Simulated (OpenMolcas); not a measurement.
# A workflow on C2H5AlBN (SMILES B[C]1=C[NH][AlH]1)

We compute the energy (HF/ANO-RCC-MB), then a single-point energy (CASSCF(2,2)/ANO-RCC-VDZP), then the energy along one coordinate (CASPT2(2,2)/ANO-RCC-VDZP), then the energy along one coordinate (SC-NEVPT2(2,2)/ANO-RCC-VDZP), then the energy along one coordinate (MC-PDFT[tPBE](2,2)/ANO-RCC-VDZP) of C2H5AlBN. 

The calculation is run with OpenMolcas 26.06.

## Step 1: The molecule

C2H5AlBN has 10 atoms, charge 0, and is taken as a singlet. As SMILES, `B[C]1=C[NH][AlH]1`. The shape is that of a PBE0-D4/def2-TZVP optimisation.

Bond lengths: B1–C2 1.492 Å, C2–C3 1.391 Å, C3–N4 1.360 Å, C2–Al5 1.916 Å, N4–Al5 1.853 Å, B1–H6 1.207 Å, B1–H7 1.201 Å, C3–H8 1.094 Å, N4–H9 1.004 Å, Al5–H10 1.581 Å. Some angles: B1–C2–C3 124.0°, B1–C2–Al5 153.2°, C3–C2–Al5 82.9°, C2–C3–N4 115.0°, C3–N4–Al5 86.1°, C2–Al5–N4 76.0°, C2–B1–H6 119.4°, C2–B1–H7 122.5°, C2–C3–H8 124.7°, N4–C3–H8 120.3°.

## Step 2: A single-point energy at HF/ANO-RCC-MB (DKH2) (run 1)

The input, coord.xyz:

```xyz
10

B     -1.253000     0.576700    -1.418700
C     -0.143800     0.242800    -0.478800
C     -0.315000    -0.471300     0.702300
N      0.820900    -0.673500     1.422800
Al     1.688500     0.264900     0.080500
H     -2.375700     0.217000    -1.161700
H     -1.076200     1.195400    -2.432600
H     -1.273000    -0.859200     1.061700
H      0.792000    -1.179400     2.289700
H      3.218400     0.635500    -0.062200
```

The input, step1.inp:

```
* C2H5AlBN Hartree-Fock

&GATEWAY
 Coord=coord.xyz
 Basis=ANO-RCC-MB
 Group=NoSym

&SEWARD

&SCF
 PrOrbitals=0

&LOCALISATION
 Occupied
 Freeze
 Pipek-Mezey

&LOCALISATION
 FileOrb=$Project.LocOrb
 Virtual
 Pipek-Mezey
```

Launch:

```bash
export MOLCAS_MEM=1860
pymolcas step1.inp > step1.log
```

The log of the run, cut to the lines that bear on the results:

```text
--- Start Module: gateway ---
[...]
--- Stop Module: gateway /rc=_RC_ALL_IS_WELL_ ---
[...]
      Basis functions           34
[...]
       Convergence after  12 Iterations
[...]
::    Total SCF energy                               -399.9424088258
[...]
      Total spin, S                                     0.0000000000
[...]
      Total electronic charge=   42.000000
      Total            charge=   -0.000000
[...]
      Dipole Moment (debye):
      Origin of the operator (angstrom)=    0.4570    0.0164    0.1092
                   X=  2.5715E+00               Y= -1.4155E+00               Z=  3.2903E+00           Total=  4.4093E+00
      Quadrupole Moment (debye*angstrom):
[...]
--- Start Module: localisation ---
[...]
--- Stop Module: localisation /rc=_RC_ALL_IS_WELL_ ---
--- Start Module: localisation ---
[...]
--- Stop Module: localisation /rc=_RC_ALL_IS_WELL_ ---
[...]
```

It took 3.3 s on 1 thread of Intel Xeon 6975P-C (Granite Rapids), shared host; peak memory 0.38 GiB.

## Step 3: The energy at CASSCF(2,2)/ANO-RCC-VDZP (DKH2, RICD fitting) (run 2)

coord.xyz is that of step 2.

The input, step2.inp:

```
&gateway
coord
coord.xyz
basis
ANO-RCC-MB
group
NoSym
&seward
&rasscf
fileorb
$CurrDir/step1.LocOrb
alter
2
1 14 21
1 22 30
spin
1
nactel
2 0 0
inactive
20
ras2
2
orblisting
Nothing
>>> COPY $Project.RunFile RUNFIL1
>>> COPY $Project.RasOrb INPORB
&gateway
coord
coord.xyz
basis
ANO-RCC-VDZP
group
NoSym
ricd
&seward
>>> COPY $Project.RunFile RUNFIL2
&expbas
&rasscf
fileorb
$Project.ExpOrb
spin
1
nactel
2 0 0
inactive
20
ras2
2
orblisting
Nothing
orbappear
Compact
```

Launch:

```bash
export MOLCAS_MEM=1860
pymolcas step2.inp > step2.log
```

The log of the run, cut to the lines that bear on the results:

```text
--- Start Module: gateway ---
[...]
      Basis functions           34
[...]
      Number of active orbitals                  2
[...]
      Spin quantum number                      0.0
[...]
      Active orbitals                            2
[...]
      Number of CSFs                             3
[...]
      Number of root(s) required                 1
[...]
      Convergence after  8 iterations
[...]
      printout of CI-coefficients larger than  0.05 for root  1
      energy=    -399.954518
      conf/sym  11     Coeff  Weight
             1  20   0.99593 0.99189
             3  02  -0.09008 0.00811
      Natural orbitals and occupation numbers for root  1
      sym 1:   1.983770   0.016230
      ************************************************************************************************************************
      *                                                    Final results                                                     *
[...]
::    RASSCF root number  1 Total energy:   -399.95451791
[...]
      Basis functions           99
[...]
      Convergence after 13 iterations
[...]
::    RASSCF root number  1 Total energy:   -400.23426055
[...]
      Total electronic charge=   42.000000
      Total            charge=   -0.000000
[...]
```

Run time: 8.7 s. Hardware: 1 thread of Intel Xeon 6975P-C (Granite Rapids), shared host; peak memory 0.38 GiB.

## Step 4: An energy scan at CASPT2(2,2)/ANO-RCC-VDZP (DKH2, RICD fitting, ipea shift 0.25 Eh, pt2 variant SS) (run 3)

The input, step3.input:

```
>>> COPY $CurrDir/step2.RasOrb $Project.RasOrb
>>> ForEach K in (1, 2, 3, 4, 5, 6, 7, 8, 9)
&gateway
coord=$CurrDir/point$K.xyz
basis=ANO-RCC-VDZP
group=NoSym
ricd
&seward
&rasscf
fileorb=$Project.RasOrb
spin=1
nactel=2 0 0
inactive=20
ras2=2
orblisting=Nothing
orbappear=Compact
&caspt2
imaginary=0.2
frozen=9
>>> EndDo
```

Launch:

```bash
export MOLCAS_MEM=1860
pymolcas step3.input > step3.log
```

The log of the run:

```text
--- Start Module: gateway ---

                                              &GATEWAY

                       available to each process: 1.9 GB of memory, 1 thread

++    Symmetry information:
      ---------------------

                    Character Table for C1

                             E
                    a        1  x, y, xy, Rz, z, xz, Ry, yz, Rx, I
--

++    Basis set information:
      ----------------------

      Basis set label: B.ANO-RCC...3S2P1D.

      Electronic valence basis set:
      ------------------
      Associated Effective Charge   5.000000 au
      Associated Actual Charge      5.000000 au
      Nuclear Model: Point charge

      Shell  nPrim  nBasis  Cartesian Spherical Contaminant
         s      14       3        X
         p       9       2        X
         d       5       1                 X

      Basis set label: C.ANO-RCC...3S2P1D.

      Electronic valence basis set:
      ------------------
      Associated Effective Charge   6.000000 au
      Associated Actual Charge      6.000000 au
      Nuclear Model: Point charge

      Shell  nPrim  nBasis  Cartesian Spherical Contaminant
         s      14       3        X
         p       9       2        X
         d       4       1                 X

      Basis set label: N.ANO-RCC...3S2P1D.

      Electronic valence basis set:
      ------------------
      Associated Effective Charge   7.000000 au
      Associated Actual Charge      7.000000 au
      Nuclear Model: Point charge

      Shell  nPrim  nBasis  Cartesian Spherical Contaminant
         s      14       3        X
         p       9       2        X
         d       4       1                 X

      Basis set label: AL.ANO-RCC...4S3P1D.

      Electronic valence basis set:
      ------------------
      Associated Effective Charge  13.000000 au
      Associated Actual Charge     13.000000 au
      Nuclear Model: Point charge

      Shell  nPrim  nBasis  Cartesian Spherical Contaminant
         s      17       4        X
         p      12       3        X
         d       5       1                 X

      Basis set label: H.ANO-RCC...2S1P.

      Electronic valence basis set:
      ------------------
      Associated Effective Charge   1.000000 au
      Associated Actual Charge      1.000000 au
      Nuclear Model: Point charge

      Shell  nPrim  nBasis  Cartesian Spherical Contaminant
         s       8       2        X
         p       4       1        X
--

++    Molecular structure info:
      -------------------------

                    ************************************************
                    **** Cartesian Coordinates / bohr, angstrom ****
                    ************************************************

     Center  Label                x              y              z                     x              y              z
        1      B1              -2.579884       1.021864      -2.632411             -1.365216       0.540747      -1.393012
        2      C2              -0.483800       0.390884      -0.856258             -0.256016       0.206847      -0.453112
        3      C3              -0.807321      -0.958569       1.375698             -0.427216      -0.507253       0.727988
[... 6 lines of this table left out ...]
       10      H10              5.869837       1.132980      -0.068998              3.106184       0.599547      -0.036512

                    ***************************************
                    *    InterNuclear Distances / bohr    *
                    ***************************************

               1 B1            2 C2            3 C3            4 N4            5 AL5           6 H6
    1 B1       0.000000
    2 C2       2.818941        0.000000
    3 C3       4.809265        2.628177        0.000000
    4 N4       7.055080        4.385767        2.570496        0.000000
[... 5 lines of this table left out ...]
   10 H10      8.830698        6.445090        7.144660        5.875411        2.986904       10.599905

               7 H7            8 H8            9 H9           10 H10
    7 H7       0.000000
    8 H8       7.669179        0.000000
    9 H9      10.594264        4.580291        0.000000
   10 H10      9.329942        9.193853        7.248452        0.000000

                    *******************************************
                    *    InterNuclear Distances / angstrom    *
                    *******************************************

               1 B1            2 C2            3 C3            4 N4            5 AL5           6 H6
    1 B1       0.000000
    2 C2       1.491719        0.000000
    3 C3       2.544954        1.390772        0.000000
    4 N4       3.733388        2.320848        1.360248        0.000000
[... 5 lines of this table left out ...]
   10 H10      4.673004        3.410595        3.780791        3.109134        1.580602        5.609228

               7 H7            8 H8            9 H9           10 H10
    7 H7       0.000000
    8 H8       4.058355        0.000000
    9 H9       5.606243        2.423786        0.000000
   10 H10      4.937193        4.865178        3.835715        0.000000

[... 167 lines left out ...]
      Convergence after 12 iterations
[... 12 lines left out ...]
      conf/sym  11     Coeff  Weight
[... 14 lines left out ...]
      RASSCF energy for state  1                   -400.22444029
[... 42 lines left out ...]
      Dipole Moment (debye):
[... 107 lines left out ...]
      Imaginary shift                            0.20
[... 50 lines left out ...]
      Total energy:            -400.7982380096
[... 321 lines left out ...]
                                         RASSCF iterations: Energy and convergence statistics
[... 21 lines left out ...]
      energy=    -400.234268
[... 11 lines left out ...]
++    Final optimization conditions:
[... 17 lines left out ...]
      Von Neumann Entropy (Root   1) =  0.06846
[... 94 lines left out ...]
 ###    WARNING: User changed nr of frozen orbitals.                         ###
[... 88 lines left out ...]
      Reference energy:        -400.2342676630
[... 256 lines left out ...]
      Nuclear repulsion energy =  179.39216713
[... 89 lines left out ...]
      printout of CI-coefficients larger than  0.05 for root  1
[... 9 lines left out ...]
      *                                                    Final results                                                     *
[... 19 lines left out ...]
::    RASSCF root number  1 Total energy:   -400.23137245
[... 83 lines left out ...]
      Spin density orbitals for root   1 are written to the SPDORB.1 file
[... 98 lines left out ...]
  FINAL CASPT2 RESULT:
[... 27 lines left out ...]
::    CASPT2 Root  1     Total energy:   -400.80319864
[... 317 lines left out ...]
      Note: transformation to natural orbitals
[... 8 lines left out ...]
      Natural orbitals and occupation numbers for root  1
[... 20 lines left out ...]
      Final state energy(ies):
[... 85 lines left out ...]
      Natural orbitals for root   1 are written to the RASORB.1 file
[... 72 lines left out ...]
 Compute H0 matrices for state    1
[... 34 lines left out ...]
      Reference weight:           0.82309
[... 326 lines left out ...]
      Convergence after 11 iterations
[... 12 lines left out ...]
      conf/sym  11     Coeff  Weight
[... 14 lines left out ...]
      RASSCF energy for state  1                   -400.18757061
[... 42 lines left out ...]
      Dipole Moment (debye):
[... 109 lines left out ...]
      Imaginary shift                            0.20
[... 49 lines left out ...]
      Total energy:            -400.7561885680
[... 319 lines left out ...]
                                         RASSCF iterations: Energy and convergence statistics
[... 21 lines left out ...]
      energy=    -400.154419
[... 11 lines left out ...]
++    Final optimization conditions:
[... 17 lines left out ...]
      Von Neumann Entropy (Root   1) =  0.31115
[... 96 lines left out ...]
 ###    WARNING: User changed nr of frozen orbitals.                         ###
[... 87 lines left out ...]
      Reference energy:        -400.1544193402
[... 253 lines left out ...]
      Nuclear repulsion energy =  177.40260630
[... 89 lines left out ...]
      printout of CI-coefficients larger than  0.05 for root  1
[... 9 lines left out ...]
      *                                                    Final results                                                     *
[... 19 lines left out ...]
::    RASSCF root number  1 Total energy:   -400.12341297
[... 85 lines left out ...]
      Spin density orbitals for root   1 are written to the SPDORB.1 file
[... 96 lines left out ...]
  FINAL CASPT2 RESULT:
[... 27 lines left out ...]
::    CASPT2 Root  1     Total energy:   -400.68901051
[... 314 lines left out ...]
      Note: transformation to natural orbitals
[... 8 lines left out ...]
      Natural orbitals and occupation numbers for root  1
[... 20 lines left out ...]
      Final state energy(ies):
[... 87 lines left out ...]
      Natural orbitals for root   1 are written to the RASORB.1 file
[... 72 lines left out ...]
 Compute H0 matrices for state    1
[... 32 lines left out ...]
      Reference weight:           0.82227
[... 327 lines left out ...]
      Convergence after 13 iterations
[... 12 lines left out ...]
      conf/sym  11     Coeff  Weight
[... 14 lines left out ...]
      RASSCF energy for state  1                   -400.08373172
[... 42 lines left out ...]
      Dipole Moment (debye):
[... 31 lines left out ...]
++    Natural Bond Order analysis
      ---------------------------
      Based on LoProp computed density
      -------------------------------------------------------------------------------------
      Atom A       Atom B       Bond Order
      -------------------------------------------------------------------------------------
      NBO located      0.996 non-bonded electrons on atom B1
      NBO located      0.999 non-bonded electrons on atom C2
      NBO located      0.997 non-bonded electrons on atom C3
      NBO located      0.998 non-bonded electrons on atom N4
      NBO located      1.013 non-bonded electrons on atom AL5
      NBO located      1.000 non-bonded electrons on atom AL5
      NBO located      0.999 non-bonded electrons on atom AL5
      NBO located      0.999 non-bonded electrons on atom AL5
      NBO located      0.999 non-bonded electrons on atom AL5
      The remaining   15.205 electrons are to be considered as diffuse
--

--

      Average orbitals are written to the RASORB file
      Natural orbitals for root   1 are written to the RASORB.1 file
      Spin density orbitals for root   1 are written to the SPDORB.1 file

--- Stop Module: rasscf /rc=_RC_ALL_IS_WELL_ ---
--- Module rasscf spent 2 seconds ---

--- Start Module: caspt2 ---

                                              &CASPT2

                       available to each process: 1.9 GB of memory, 1 thread

 ###############################################################################
 ###    WARNING: User changed nr of frozen orbitals.                         ###
 ###############################################################################

++    Wave function specifications:
      -----------------------------

      Number of closed shell electrons          22
      Number of electrons in active shells       2
      Max number of holes in RAS1 space          0
      Max number of electrons in RAS3 space      0
      Number of inactive orbitals               11
      Number of active orbitals                  2
      Number of secondary orbitals              77
      Spin quantum number                      0.0
      State symmetry                             1
      Number of CSFs                             3
      Number of CASSCF root(s) available         1
      CASPT2 state passed to geometry opt.       1
      A file JOBMIX will be created
      This is a CASSCF or RASSCF reference function
--

++    Orbital specifications:
      -----------------------

      Symmetry species                           1
                                                 a
      Frozen orbitals                            9
      Inactive orbitals                         11
      Active orbitals                            2
      Secondary orbitals                        77
      Deleted orbitals                           0
      Number of basis functions                 99
--

++    CASPT2 specifications:
      ----------------------

      Type of calculation                        SS-CASPT2
      Fock operator                              state-specific
      IPEA shift                                 0.25
      Real shift                                 0.00
      Imaginary shift                            0.20
      The input orbitals will be transformed to quasi-canonical
--

--------------------------------------------------------------------------------
 Estimated memory requirements:
  POLY3 :                   250070
  RHS:                      678796
  SIGMA :                   646396
  PRPCTL:                        0
 Available workspace:    232483428

++ CASPT2 computation for group   1

********************************************************************************
 Multi-State initialization phase begins for group   1
--------------------------------------------------------------------------------
********************************************************************************
 Compute H0 matrices for state    1
--------------------------------------------------------------------------------
--------------------------------------------------------------------------------
 H0 matrices have been computed.

********************************************************************************
  CASPT2 EQUATION SOLUTION
--------------------------------------------------------------------------------

  Total nr of CASPT2 parameters:
   Before reduction:      527868
   After  reduction:      514833

 Variance of |WF0>:       1.7561453250

 The contributions to the second order correlation energy in atomic units.
-----------------------------------------------------------------------------------------------------------------------------
  IT.      VJTU        VJTI        ATVX        AIVX        VJAI        BVAT        BJAT        BJAI        TOTAL       RNORM
-----------------------------------------------------------------------------------------------------------------------------
   1    -0.000000   -0.000078    0.000000   -0.003531   -0.006774   -0.000454   -0.021372   -0.525909   -0.558118    0.001186
   2    -0.000000   -0.000079    0.000000   -0.003573   -0.006781   -0.000454   -0.021390   -0.525924   -0.558201    0.000152
   3    -0.000000   -0.000079    0.000000   -0.003573   -0.006780   -0.000454   -0.021389   -0.525921   -0.558198    0.000018
   4    -0.000000   -0.000079    0.000000   -0.003573   -0.006780   -0.000454   -0.021389   -0.525921   -0.558196    0.000003
-----------------------------------------------------------------------------------------------------------------------------

  FINAL CASPT2 RESULT:

      Reference energy:        -400.0837317229
      E2 (Non-variational):      -0.5581963655
      Shift correction:          -0.0040684912
      E2 (Variational):          -0.5622648567
      Total energy:            -400.6459965796
      Residual norm:              0.0000004494
      Reference weight:           0.82327

      Contributions to the CASPT2 correlation energy
      Active & Virtual Only:         -0.0004542280
      One Inactive Excited:          -0.0249620885
      Two Inactive Excited:          -0.5327800490

++ Denominators, etc.
--------------------------------------------------------------------------------------------------------------
 Report on small energy denominators, large coefficients, and large energy contributions.
CASE  SYMM ACTIVE-MIX  NON-ACTIVE INDICES          DENOMINATOR     RHS VALUE       COEFFICIENT     CONTRIBUTION
VJTU     1  Mu1.0001  In1.020                       0.25238314      0.00000000      0.00000007      0.00000000
ATVX     1  Mu1.0001  Se1.023                       0.23149054      0.00000000     -0.00000010     -0.00000000
ATVX     1  Mu1.0001  Se1.024                       0.25281248     -0.00000081     -0.00009322      0.00000000
ATVX     1  Mu1.0001  Se1.025                       0.28242416     -0.00000000     -0.00000001      0.00000000
BJAIP    1  Se1.025 In1.020 Se1.025 In1.020         0.86151638      0.04609437     -0.05076773     -0.00234011
BJAIP    1  Se1.031 In1.020 Se1.031 In1.020         1.11520867      0.04826268     -0.04192830     -0.00202357
--

   (Skipping property calculation,
    use PROP keyword to activate)
--

  Total CASPT2 energies:
::    CASPT2 Root  1     Total energy:   -400.64599658

  A NEW JOBIPH FILE NAMED 'JOBMIX' IS PREPARED.
********************************************************************************
--- Stop Module: caspt2 /rc=_RC_ALL_IS_WELL_ ---

>>> END FOREACH

.##################.
.# Happy landing! #.
.##################.

    Timing: Wall=57.43 User=52.80 System=4.39
```

It took 58 s on 1 thread of Intel Xeon 6975P-C (Granite Rapids), shared host; peak memory 0.081 GiB.

The scan, from its lowest point:

```
H6–B1 (Å)  energy (kJ/mol)
    1.086             23.2
    1.207              0.0
    1.327             10.2
    1.508             55.5
    1.750            133.6
    2.051            225.1
    2.413            310.0
    2.896            380.3
    3.620            422.9
```

(Part 1 of 3 ends here.)
